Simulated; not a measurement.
# An N vacancy in wurtzite AlN, 95 atoms, charge 0

Wanted: path and barrier of the jump (PBEsol and HSE06).

Program: an electronic-structure code, PAW, plane waves. These are calculated values, not measurements.

### Step 1. The starting cell

95 atoms (48 Al, 47 N); a = 9.341 Å, b = 10.787 Å, c = 9.967 Å, α = 90.00°, β = 90.00°, γ = 90.00°. All atoms were shaken off their sites by about 0.02 Å along each axis. Defect site 1: (0.500, 0.583, 0.440). Starting moments add up to 1 μB.

Steps to follow: (2) PBEsol relaxation at the single k point (¼, ¼, ¼), on 1 × NVIDIA GB200 with 8 threads of Arm Neoverse-V2; (3) HSE06 single point at the single k point (¼, ¼, ¼), on 1 × NVIDIA GB200 with 8 threads of Arm Neoverse-V2; (4) PBEsol band at the single k point (¼, ¼, ¼), on 1 × NVIDIA GB200 with 8 threads of Arm Neoverse-V2; (5) HSE06 single point at the single k point (¼, ¼, ¼), on 1 × NVIDIA GB200 with 8 threads of Arm Neoverse-V2.

### Step 2. Relaxing the atoms with PBEsol

in.yaml reads:

```yaml
crystal:
  lattice:
    - [9.341448, 0.000000, 0.000000]
    - [0.000000, 10.786575, 0.000000]
    - [0.000000, 0.000000, 9.967057]
  atoms:
    - { symbol: Al, position: [0.162832, 0.082364, 0.252831] }
    - { symbol: Al, position: [0.170681, 0.086904, 0.751340] }
    - { symbol: Al, position: [0.998696, 0.333212, 0.247731] }
    - { symbol: Al, position: [0.998653, 0.333333, 0.749814] }
    - { symbol: Al, position: [0.499964, 0.084496, 0.246525] }
    - { symbol: Al, position: [0.496772, 0.083929, 0.747257] }
    - { symbol: Al, position: [0.329915, 0.335500, 0.250616] }
    - { symbol: Al, position: [0.330892, 0.331024, 0.746230] }
    - { symbol: Al, position: [0.168333, 0.583589, 0.246362] }
    - { symbol: Al, position: [0.171459, 0.582773, 0.752816] }
    - { symbol: Al, position: [0.000860, 0.830955, 0.247579] }
    - { symbol: Al, position: [0.998879, 0.837203, 0.747219] }
    - { symbol: Al, position: [0.831350, 0.080416, 0.246101] }
    - { symbol: Al, position: [0.832125, 0.078802, 0.750512] }
    - { symbol: Al, position: [0.663364, 0.332835, 0.249970] }
    - { symbol: Al, position: [0.667354, 0.331280, 0.744586] }
    - { symbol: Al, position: [0.497940, 0.582522, 0.248788], spin: 0.25 }
    - { symbol: Al, position: [0.502419, 0.582003, 0.748728] }
    - { symbol: Al, position: [0.334205, 0.831228, 0.249853] }
    - { symbol: Al, position: [0.331314, 0.832401, 0.748537] }
    - { symbol: Al, position: [0.828760, 0.582690, 0.248307] }
    - { symbol: Al, position: [0.834227, 0.587968, 0.746450] }
    - { symbol: Al, position: [0.664561, 0.831641, 0.250032] }
    - { symbol: Al, position: [0.665411, 0.834330, 0.747513] }
    - { symbol: Al, position: [0.001173, 0.168939, 0.501640] }
    - { symbol: Al, position: [0.999009, 0.169377, 0.000070] }
    - { symbol: Al, position: [0.335165, 0.164966, 0.500646] }
    - { symbol: Al, position: [0.335282, 0.165965, 0.003040] }
    - { symbol: Al, position: [0.166563, 0.418619, 0.498490] }
    - { symbol: Al, position: [0.167028, 0.417492, 0.996991] }
    - { symbol: Al, position: [0.999663, 0.666564, 0.501432] }
    - { symbol: Al, position: [0.997694, 0.666099, 0.000168] }
    - { symbol: Al, position: [0.667419, 0.168690, 0.496848] }
    - { symbol: Al, position: [0.666879, 0.167052, 0.997252] }
    - { symbol: Al, position: [0.504796, 0.414020, 0.497476], spin: 0.25 }
    - { symbol: Al, position: [0.501727, 0.419184, 0.996743] }
    - { symbol: Al, position: [0.335383, 0.664121, 0.499932], spin: 0.25 }
    - { symbol: Al, position: [0.333884, 0.666069, 0.003338] }
    - { symbol: Al, position: [0.167152, 0.920496, 0.497970] }
    - { symbol: Al, position: [0.162128, 0.917173, 0.997933] }
    - { symbol: Al, position: [0.832530, 0.419082, 0.495761] }
    - { symbol: Al, position: [0.834486, 0.413197, 0.995858] }
    - { symbol: Al, position: [0.667387, 0.668154, 0.496251], spin: 0.25 }
    - { symbol: Al, position: [0.665378, 0.668411, 0.997854] }
    - { symbol: Al, position: [0.500603, 0.916151, 0.497604] }
    - { symbol: Al, position: [0.499751, 0.921274, 0.002053] }
    - { symbol: Al, position: [0.835410, 0.914401, 0.497833] }
    - { symbol: Al, position: [0.831887, 0.915457, 0.002014] }
    - { symbol: N, position: [0.000831, 0.166094, 0.191451] }
    - { symbol: N, position: [0.001343, 0.167762, 0.691535] }
    - { symbol: N, position: [0.330903, 0.164889, 0.189628] }
    - { symbol: N, position: [0.331702, 0.167849, 0.688381] }
    - { symbol: N, position: [0.169115, 0.415335, 0.188797] }
    - { symbol: N, position: [0.167839, 0.414708, 0.689332] }
    - { symbol: N, position: [0.000374, 0.664415, 0.191323] }
    - { symbol: N, position: [0.000621, 0.668579, 0.688519] }
    - { symbol: N, position: [0.660726, 0.167962, 0.186356] }
    - { symbol: N, position: [0.667680, 0.164645, 0.688277] }
    - { symbol: N, position: [0.497852, 0.416381, 0.187311] }
    - { symbol: N, position: [0.501513, 0.415085, 0.688448] }
    - { symbol: N, position: [0.330995, 0.665775, 0.189058] }
    - { symbol: N, position: [0.332689, 0.662542, 0.691229] }
    - { symbol: N, position: [0.167502, 0.916901, 0.190461] }
    - { symbol: N, position: [0.162915, 0.915677, 0.693080] }
    - { symbol: N, position: [0.830973, 0.416080, 0.188153] }
    - { symbol: N, position: [0.831859, 0.417237, 0.687920] }
    - { symbol: N, position: [0.669143, 0.668791, 0.192740] }
    - { symbol: N, position: [0.666213, 0.665052, 0.688944] }
    - { symbol: N, position: [0.502851, 0.913843, 0.189571] }
    - { symbol: N, position: [0.495612, 0.919030, 0.691166] }
    - { symbol: N, position: [0.832355, 0.919804, 0.188425] }
    - { symbol: N, position: [0.831300, 0.916175, 0.688552] }
    - { symbol: N, position: [0.166585, 0.083283, 0.441158] }
    - { symbol: N, position: [0.166966, 0.083997, 0.938522] }
    - { symbol: N, position: [0.003249, 0.335007, 0.440321] }
    - { symbol: N, position: [0.998747, 0.331229, 0.938379] }
    - { symbol: N, position: [0.498783, 0.084169, 0.436700] }
    - { symbol: N, position: [0.499560, 0.085126, 0.936978] }
    - { symbol: N, position: [0.332078, 0.331477, 0.440627] }
    - { symbol: N, position: [0.331258, 0.337447, 0.939239] }
    - { symbol: N, position: [0.163027, 0.584193, 0.442100] }
    - { symbol: N, position: [0.164431, 0.585448, 0.939410] }
    - { symbol: N, position: [0.003452, 0.832393, 0.441839] }
    - { symbol: N, position: [0.001559, 0.833089, 0.935823] }
    - { symbol: N, position: [0.832913, 0.083847, 0.441596] }
    - { symbol: N, position: [0.834470, 0.084326, 0.939586] }
    - { symbol: N, position: [0.667611, 0.332574, 0.440062] }
    - { symbol: N, position: [0.667106, 0.330896, 0.940701] }
    - { symbol: N, position: [0.500309, 0.584899, 0.939871] }
    - { symbol: N, position: [0.334922, 0.832503, 0.439999] }
    - { symbol: N, position: [0.330828, 0.834391, 0.941281] }
    - { symbol: N, position: [0.835412, 0.583991, 0.441414] }
    - { symbol: N, position: [0.836015, 0.583713, 0.942333] }
    - { symbol: N, position: [0.667622, 0.833298, 0.442436] }
    - { symbol: N, position: [0.667939, 0.830128, 0.936301] }
  symmetry: { detect: false }
kpoints:
  mp_grid: { grid: [1, 1, 1], shift: [0.25, 0.25, 0.25] }
hamiltonian:
  xc: pbesol
magnetization:
  spin_polarized: true
scf:
  occupations: { method: fermi_dirac, width: 0.01 }
relax:
  f_tol: 0.03
  max_steps: 80
  escape_saddle: false
  adjacent_minimum: "off"
output:
  forces: true
  eigenvalues: true
  populations: true
```

Started as:

```
> dft run in.yaml --threads 8 --pin off --max-ram 118750MiB --runs-dir r --events-out ev --progress --plain --backend cuda --devices 0, --max-vram 170GiB
```

From the report of the run (the log itself wasn't saved):

```
                           item             value
                    plane waves             19611
                       k points                 1
                          bands               285
                      electrons               379
SCF iterations of the last step                 6
               free energy (eV)       -43101.5540
        E at zero smearing (eV)       -43101.5540
              Fermi energy (eV)            10.516
             magnetisation (μB)             1.000
           largest force (eV/Å)  0.031 on atom 18
```

Run time: 5 s. Hardware: 1 × NVIDIA GB200 with 8 threads of Arm Neoverse-V2, shared host; peak host memory 2 GiB.

Step by step:

| accepted step | energy change (eV) | largest force component (eV/Å) | SCF cycles |
| --- | --- | --- | --- |
| 1 | 0.000 | 1.343 | 14 |
| 2 | -0.892 | 0.823 | 6 |
| 3 | -1.224 | 0.600 | 6 |
| 4 | -1.261 | 0.701 | 5 |
| 5 | -1.368 | 0.078 | 5 |
| 6 | -1.369 | 0.029 | 6 |

Largest shifts, less the median shift:

```
atom  shift (Å)      dx      dy      dz
Al43      0.112  -0.085   0.038   0.063
Al35      0.103  -0.047   0.036  -0.085
Al37      0.102   0.058   0.081   0.023
Al17      0.090   0.017  -0.088   0.006
 N81      0.084   0.083   0.012  -0.006
 N59      0.079   0.020  -0.065  -0.040
 N60      0.078  -0.015   0.049  -0.059
 N57      0.070   0.060  -0.029   0.021
```

Neighbours of the vacant site, before and after:

| atom | before (Å) | after (Å) | own shift (Å) |
| --- | --- | --- | --- |
| Al35 | 1.916 | 1.857 | 0.102 |
| Al43 | 1.898 | 1.868 | 0.115 |
| Al37 | 1.867 | 1.870 | 0.103 |
| Al17 | 1.901 | 1.894 | 0.090 |
| N60 | 3.074 | 3.000 | 0.077 |
| N67 | 3.065 | 3.027 | 0.067 |
| N61 | 3.085 | 3.032 | 0.056 |
| N92 | 3.133 | 3.063 | 0.071 |

Spacing of the frontier levels at the single k point (¼, ¼, ¼): 0.71 eV (10.160 to 10.873 eV).

Where the spin sits (Löwdin, μB): Al17 +0.16, Al43 +0.16, Al37 +0.16, Al35 +0.13, N59 +0.05, N94 +0.03.

### Step 3. Single point with HSE06

in.yaml reads:

```yaml
crystal:
  lattice:
    - [9.341448, 0.000000, 0.000000]
    - [0.000000, 10.786575, 0.000000]
    - [0.000000, 0.000000, 9.967057]
  atoms:
    - { symbol: Al, position: [0.166214, 0.082527, 0.248583] }
    - { symbol: Al, position: [0.166282, 0.083964, 0.748668] }
    - { symbol: Al, position: [0.999789, 0.333244, 0.248365] }
    - { symbol: Al, position: [0.999785, 0.333739, 0.748552] }
    - { symbol: Al, position: [0.499789, 0.082891, 0.248506] }
    - { symbol: Al, position: [0.499788, 0.083716, 0.748440] }
    - { symbol: Al, position: [0.332473, 0.331713, 0.247272] }
    - { symbol: Al, position: [0.333267, 0.334347, 0.745378] }
    - { symbol: Al, position: [0.167905, 0.582637, 0.250642] }
    - { symbol: Al, position: [0.165712, 0.583710, 0.749896] }
    - { symbol: Al, position: [0.999744, 0.832682, 0.249742] }
    - { symbol: Al, position: [0.999819, 0.833403, 0.749667] }
    - { symbol: Al, position: [0.833381, 0.082537, 0.248642] }
    - { symbol: Al, position: [0.833245, 0.084042, 0.748674] }
    - { symbol: Al, position: [0.667055, 0.331706, 0.247216] }
    - { symbol: Al, position: [0.666266, 0.334372, 0.745449] }
    - { symbol: Al, position: [0.499593, 0.574380, 0.249677], spin: 0.25 }
    - { symbol: Al, position: [0.499775, 0.585209, 0.747552] }
    - { symbol: Al, position: [0.333538, 0.833005, 0.248987] }
    - { symbol: Al, position: [0.332824, 0.834366, 0.750619] }
    - { symbol: Al, position: [0.831600, 0.582592, 0.250627] }
    - { symbol: Al, position: [0.833819, 0.583639, 0.750014] }
    - { symbol: Al, position: [0.665973, 0.832951, 0.248998] }
    - { symbol: Al, position: [0.666828, 0.834384, 0.750757] }
    - { symbol: Al, position: [0.999795, 0.168277, 0.498379] }
    - { symbol: Al, position: [0.999811, 0.166506, 0.998599] }
    - { symbol: Al, position: [0.332986, 0.165723, 0.498309] }
    - { symbol: Al, position: [0.333100, 0.166593, 0.997686] }
    - { symbol: Al, position: [0.167298, 0.417806, 0.498675] }
    - { symbol: Al, position: [0.166684, 0.416340, 0.998210] }
    - { symbol: Al, position: [0.999710, 0.667066, 0.499700] }
    - { symbol: Al, position: [0.999820, 0.666161, 0.000783] }
    - { symbol: Al, position: [0.666533, 0.165819, 0.498343] }
    - { symbol: Al, position: [0.666471, 0.166587, 0.997699] }
    - { symbol: Al, position: [0.499675, 0.417405, 0.489242], spin: 0.25 }
    - { symbol: Al, position: [0.499772, 0.414873, 0.994720] }
    - { symbol: Al, position: [0.341408, 0.671706, 0.502554], spin: 0.25 }
    - { symbol: Al, position: [0.334003, 0.665757, 0.999672] }
    - { symbol: Al, position: [0.165327, 0.917521, 0.499387] }
    - { symbol: Al, position: [0.166266, 0.916406, 0.999261] }
    - { symbol: Al, position: [0.832338, 0.417785, 0.498687] }
    - { symbol: Al, position: [0.832935, 0.416351, 0.998287] }
    - { symbol: Al, position: [0.658136, 0.671731, 0.502831], spin: 0.25 }
    - { symbol: Al, position: [0.665529, 0.665714, 0.999706] }
    - { symbol: Al, position: [0.499816, 0.916136, 0.499312] }
    - { symbol: Al, position: [0.499777, 0.916793, 0.999448] }
    - { symbol: Al, position: [0.834179, 0.917609, 0.499413] }
    - { symbol: Al, position: [0.833402, 0.916431, 0.999275] }
    - { symbol: N, position: [0.999778, 0.166376, 0.189589] }
    - { symbol: N, position: [0.999774, 0.167373, 0.689384] }
    - { symbol: N, position: [0.332621, 0.165353, 0.188752] }
    - { symbol: N, position: [0.333246, 0.166971, 0.689002] }
    - { symbol: N, position: [0.166642, 0.416357, 0.189346] }
    - { symbol: N, position: [0.166041, 0.417458, 0.689353] }
    - { symbol: N, position: [0.999754, 0.665456, 0.192290] }
    - { symbol: N, position: [0.999726, 0.666858, 0.690406] }
    - { symbol: N, position: [0.666989, 0.165312, 0.188767] }
    - { symbol: N, position: [0.666263, 0.167037, 0.689027] }
    - { symbol: N, position: [0.499798, 0.410423, 0.183582] }
    - { symbol: N, position: [0.499754, 0.419685, 0.682832] }
    - { symbol: N, position: [0.335675, 0.664846, 0.192434] }
    - { symbol: N, position: [0.331432, 0.667795, 0.693207] }
    - { symbol: N, position: [0.166213, 0.915649, 0.189864] }
    - { symbol: N, position: [0.166304, 0.917195, 0.690438] }
    - { symbol: N, position: [0.832917, 0.416289, 0.189423] }
    - { symbol: N, position: [0.833508, 0.417439, 0.689400] }
    - { symbol: N, position: [0.663703, 0.664734, 0.192607] }
    - { symbol: N, position: [0.668200, 0.667865, 0.693538] }
    - { symbol: N, position: [0.499747, 0.916329, 0.189878] }
    - { symbol: N, position: [0.499841, 0.916835, 0.690632] }
    - { symbol: N, position: [0.833301, 0.915641, 0.189922] }
    - { symbol: N, position: [0.833318, 0.917239, 0.690494] }
    - { symbol: N, position: [0.165598, 0.083796, 0.439586] }
    - { symbol: N, position: [0.166307, 0.083032, 0.939548] }
    - { symbol: N, position: [0.999855, 0.335443, 0.439392] }
    - { symbol: N, position: [0.999802, 0.333228, 0.939553] }
    - { symbol: N, position: [0.499799, 0.083173, 0.439487] }
    - { symbol: N, position: [0.499789, 0.083153, 0.939238] }
    - { symbol: N, position: [0.331644, 0.331940, 0.438359] }
    - { symbol: N, position: [0.332656, 0.332951, 0.936328] }
    - { symbol: N, position: [0.171730, 0.585400, 0.441855] }
    - { symbol: N, position: [0.166427, 0.583262, 0.941219] }
    - { symbol: N, position: [0.999723, 0.833322, 0.440548] }
    - { symbol: N, position: [0.999815, 0.832651, 0.940646] }
    - { symbol: N, position: [0.833990, 0.083955, 0.439590] }
    - { symbol: N, position: [0.833278, 0.083027, 0.939541] }
    - { symbol: N, position: [0.667866, 0.332051, 0.438302] }
    - { symbol: N, position: [0.666963, 0.332976, 0.936399] }
    - { symbol: N, position: [0.499758, 0.582324, 0.938961] }
    - { symbol: N, position: [0.331635, 0.836538, 0.439043] }
    - { symbol: N, position: [0.333240, 0.832912, 0.941460] }
    - { symbol: N, position: [0.827912, 0.585152, 0.441848] }
    - { symbol: N, position: [0.833154, 0.583258, 0.941383] }
    - { symbol: N, position: [0.667994, 0.836543, 0.439035] }
    - { symbol: N, position: [0.666375, 0.832933, 0.941637] }
  symmetry: { detect: false }
kpoints:
  mp_grid: { grid: [1, 1, 1], shift: [0.25, 0.25, 0.25] }
hamiltonian:
  xc: hse06
magnetization:
  spin_polarized: true
scf:
  occupations: { method: fermi_dirac, width: 0.01 }
output:
  forces: true
  eigenvalues: true
  populations: true
  eigenstates: { kpoints: [[0.25, 0.25, 0.25]], e_range: [-6.0, 6.0], localisation: true }
```

Started as:

```
> dft run in.yaml --threads 8 --pin off --max-ram 118750MiB --runs-dir r --events-out ev --progress --plain --backend cuda --devices 0, --max-vram 170GiB
```

From the report of the run (the log itself wasn't saved):

```
                   item             value
            plane waves             19611
               k points                 1
                  bands               285
              electrons               379
         SCF iterations                23
   outer exchange loops                 2
       free energy (eV)       -43996.1104
E at zero smearing (eV)       -43996.1104
      Fermi energy (eV)            10.623
     magnetisation (μB)             1.000
   largest force (eV/Å)  0.170 on atom 43
```

Wall time 25 s (1 × NVIDIA GB200 with 8 threads of Arm Neoverse-V2, shared host); peak host memory 3.5 GiB.

At the single k point (¼, ¼, ¼) the filled levels end at 9.789 eV and the empty ones begin at 11.463 eV, a spacing of 1.67 eV.

Frontier states and how far they spread:

| level (eV) | spin | filling | atoms sharing it | main element | its share | largest atom |
| --- | --- | --- | --- | --- | --- | --- |
| 0.00 | up | 1.00 | 10.7 | Al | 0.68 | Al43 (0.15) |
| 1.67 | up | 0.00 | 12.8 | Al | 0.66 | Al43 (0.15) |
| 1.68 | down | 0.00 | 13.4 | Al | 0.67 | Al17 (0.16) |
| 1.73 | up | 0.00 | 13.5 | Al | 0.66 | Al35 (0.16) |
| 1.78 | down | 0.00 | 12.8 | Al | 0.67 | Al37 (0.16) |
| 1.82 | down | 0.00 | 12.9 | Al | 0.67 | Al35 (0.17) |

The largest force by HSE06 is 0.17 eV/Å, on Al43: the geometry is not this level's minimum.

Where the spin sits (Löwdin, μB): Al17 +0.17, Al43 +0.17, Al37 +0.16, Al35 +0.14, N59 +0.06, N90 +0.03.

### Step 4. The band

in.yaml reads:

```yaml
crystal:
  lattice:
    - [9.341448, 0.000000, 0.000000]
    - [0.000000, 10.786575, 0.000000]
    - [0.000000, 0.000000, 9.967057]
  atoms:
    - { symbol: Al, position: [0.166214, 0.082527, 0.248583] }
    - { symbol: Al, position: [0.166282, 0.083964, 0.748668] }
    - { symbol: Al, position: [0.999789, 0.333244, 0.248365] }
    - { symbol: Al, position: [0.999785, 0.333739, 0.748552] }
    # ... 12 atom lines left out here ...
    - { symbol: Al, position: [0.499593, 0.574380, 0.249677], spin: 0.25 }
    - { symbol: Al, position: [0.499775, 0.585209, 0.747552] }
    # ... 16 atom lines left out here ...
    - { symbol: Al, position: [0.499675, 0.417405, 0.489242], spin: 0.25 }
    # ... 1 atom line left out here ...
    - { symbol: Al, position: [0.341408, 0.671706, 0.502554], spin: 0.25 }
    # ... 5 atom lines left out here ...
    - { symbol: Al, position: [0.658136, 0.671731, 0.502831], spin: 0.25 }
    # ... 16 atom lines left out here ...
    - { symbol: N, position: [0.499754, 0.419685, 0.682832] }
    # ... 1 atom line left out here ...
    - { symbol: N, position: [0.331432, 0.667795, 0.693207] }
    # ... 4 atom lines left out here ...
    - { symbol: N, position: [0.663703, 0.664734, 0.192607] }
    - { symbol: N, position: [0.668200, 0.667865, 0.693538] }
    # ... 27 atom lines left out here ...
  symmetry: { detect: false }
kpoints:
  mp_grid: { grid: [1, 1, 1], shift: [0.25, 0.25, 0.25] }
hamiltonian:
  xc: pbesol
magnetization:
  spin_polarized: true
scf:
  occupations: { method: fermi_dirac, width: 0.01 }
neb:
  images: 5
  f_tol: 0.06
  max_iterations: 90
  relax_end_points: true
  final_atoms:
    - { symbol: Al, position: [0.166214, 0.082527, 0.248583] }
    - { symbol: Al, position: [0.166282, 0.083964, 0.748668] }
    - { symbol: Al, position: [0.999789, 0.333244, 0.248365] }
    - { symbol: Al, position: [0.999785, 0.333739, 0.748552] }
    # ... 12 atom lines left out here ...
    - { symbol: Al, position: [0.499593, 0.574380, 0.249677], spin: 0.25 }
    - { symbol: Al, position: [0.499775, 0.585209, 0.747552] }
    # ... 16 atom lines left out here ...
    - { symbol: Al, position: [0.499675, 0.417405, 0.489242], spin: 0.25 }
    # ... 1 atom line left out here ...
    - { symbol: Al, position: [0.341408, 0.671706, 0.502554], spin: 0.25 }
    # ... 5 atom lines left out here ...
    - { symbol: Al, position: [0.658136, 0.671731, 0.502831], spin: 0.25 }
    # ... 16 atom lines left out here ...
    - { symbol: N, position: [0.500000, 0.583330, 0.439500] }
    # ... 1 atom line left out here ...
    - { symbol: N, position: [0.331432, 0.667795, 0.693207] }
    # ... 4 atom lines left out here ...
    - { symbol: N, position: [0.663703, 0.664734, 0.192607] }
    - { symbol: N, position: [0.668200, 0.667865, 0.693538] }
    # ... 27 atom lines left out here ...
```

Started as:

```
> dft run in.yaml --threads 8 --pin off --max-ram 118750MiB --runs-dir r --events-out ev --progress --plain --backend cuda --devices 0, --max-vram 170GiB
```

From the report of the run (the log itself wasn't saved):

```
                           item             value
                    plane waves             19611
                       k points                 1
                          bands               285
                      electrons               379
SCF iterations of the last step                 8
               free energy (eV)       -43098.0860
        E at zero smearing (eV)       -43098.0860
              Fermi energy (eV)             9.545
             magnetisation (μB)             1.000
           largest force (eV/Å)  0.082 on atom 60
```

It took 57 s on 1 × NVIDIA GB200 with 8 threads of Arm Neoverse-V2, shared host; peak host memory 2.9 GiB.

The converged band, image by image:

```
image  path (Å)  energy (eV)  N60: x      y  z (Å)
    0      0.00        0.000   4.668  4.527  6.806
    1      0.79        1.747   4.840  4.952  6.421
    2      1.58        3.469   4.949  5.514  5.948
    3      2.15        2.530   4.787  5.893  5.591
    4      2.73        1.836   4.679  6.203  5.277
    5      3.31        0.925   4.676  6.236  4.814
    6      3.88       -0.021   4.670  6.255  4.409
```

At the highest image the nearest atoms to N60 are Al35 at 1.76 Å, Al18 at 1.81 Å, Al43 at 2.11 Å, N68 at 2.55 Å, Al37 at 2.56 Å.

The barrier read from these images is 3.47 eV, at the single k point (¼, ¼, ¼) in a cell of 95 atoms.

(Continued in part 2 of 2.)
